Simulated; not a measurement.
**In: one candidate structure**

Aim: relax In from this start, alpha-boron type (R-3m, No. 166), and see where it ends.

Method: DFT PBE, scalar-relativistic, plane waves, PAW.

## 1. The system as given

The structure is trigonal, space group R-3m (No. 166). The conventional cell has a = 7.700 Å, b = 7.700 Å, c = 19.697 Å, α = 90.00°, β = 90.00°, γ = 120.00°. In (site symmetry m) has 6 In at 2.62 to 2.83 Å as nearest neighbours. In (site symmetry m) is surrounded by 7 In at 2.79 to 3.15 Å.

As a file:

```
CELL_PARAMETERS angstrom
3.84983 2.22270 6.56550
-3.84983 2.22270 6.56550
0.00000 -4.44540 6.56550
ATOMIC_POSITIONS crystal
In 0.01019 0.65361 0.01019
In 0.01019 0.01019 0.65361
In 0.65361 0.01019 0.01019
In 0.98981 0.34639 0.98981
In 0.34639 0.98981 0.98981
In 0.98981 0.98981 0.34639
In 0.22118 0.63060 0.22118
In 0.22118 0.22118 0.63060
In 0.63060 0.22118 0.22118
In 0.77882 0.36940 0.77882
In 0.36940 0.77882 0.77882
In 0.77882 0.77882 0.36940
```

## 2. Quick check of gap, pressure and forces

Contents of input.yaml:

```yaml
crystal:
  lattice:
    - [3.8498254057, 2.2226977343, 6.5655005699]
    - [-3.8498254057, 2.2226977343, 6.5655005699]
    - [0.0, -4.4453954685, 6.5655005699]
  atoms:
    - { symbol: In, position: [0.01019, 0.65361, 0.01019] }
    - { symbol: In, position: [0.01019, 0.01019, 0.65361] }
    - { symbol: In, position: [0.65361, 0.01019, 0.01019] }
    - { symbol: In, position: [0.98981, 0.34639, 0.98981] }
    - { symbol: In, position: [0.34639, 0.98981, 0.98981] }
    - { symbol: In, position: [0.98981, 0.98981, 0.34639] }
    - { symbol: In, position: [0.22118, 0.6306, 0.22118] }
    - { symbol: In, position: [0.22118, 0.22118, 0.6306] }
    - { symbol: In, position: [0.6306, 0.22118, 0.22118] }
    - { symbol: In, position: [0.77882, 0.3694, 0.77882] }
    - { symbol: In, position: [0.3694, 0.77882, 0.77882] }
    - { symbol: In, position: [0.77882, 0.77882, 0.3694] }
basis:
  ecutwfc: 420
kpoints:
  mp_grid: { grid: [3, 3, 3] }
hamiltonian:
  xc: pbe
scf:
  occupations: { method: gaussian, width: 0.1 }
  lower_state_search: "off"
output:
  forces: true
  stress: true
  eigenvalues: true
```

Standard output, cut to the lines that bear on the results:

```text
Warning: RAYON_NUM_THREADS=1 ignored (pool sized by the plan → 1); use --threads N
[...]
Pseudopotentials: kind: paw
Pseudopotential: In, paw, valence charge 13, recommended cutoff 420 eV (normal), In.paw
Functional definition: PBE
[...]
Crystal: 12 atoms, lattice volume = 337.086 Å³
Basis set: ecut = 420 eV, 6615 PW (Γ), exchange–correlation on 108×108×108 points (8 copies of the dense FFT grid, shifted against one another)
Bands: 94, of which v1, the nominal top of the filled ones, is band 78 counted from 1 (77 counted from 0)
Symmetry: 12 space group operations
Space group: R-3m (ITA 166), of the structure as read, at distance tolerance 7.0e-5 Å
k-points: 6 of 27
[...]
Entropy (-TS):   -0.013015 eV (-1.085 meV/atom)
Fermi energy:    9.048866 eV
[...]
--- Forces (eV/Å), atoms counted from 1 ---
  atom   1  In     1.01599442    -0.58658465    -0.56049427
  atom   2  In    -0.00000000     1.17316930    -0.56049427
  atom   3  In    -1.01599442    -0.58658465    -0.56049427
  atom   4  In    -1.01599442     0.58658465     0.56049427
  atom   5  In     1.01599442     0.58658465     0.56049427
  atom   6  In     0.00000000    -1.17316930     0.56049427
  atom   7  In     1.92619878    -1.11209139     0.57526672
  atom   8  In     0.00000000     2.22418277     0.57526672
[...]
--- Stress (GPa, compression-positive) ---
       11.968521      -0.000000       0.000000
       -0.000000      11.968521       0.000000
        0.000000       0.000000      13.588069
  P = ⅓ Tr σ = 12.5084 GPa (125.084 kbar)
--- Band table (eV; the first three rows and the last of 6) ---
[...]
```

Wall time 5.7 s (1 thread of an x86-64 CPU, shared host); peak memory 0.67 GiB.

The probe gives pressure 12.5 GPa, largest force 2.30 eV/Å, gap on this mesh none (metal). With stress or forces this large, a rough relaxation on a coarse mesh goes ahead of the careful one.

(Continued in part 2 of 3.)
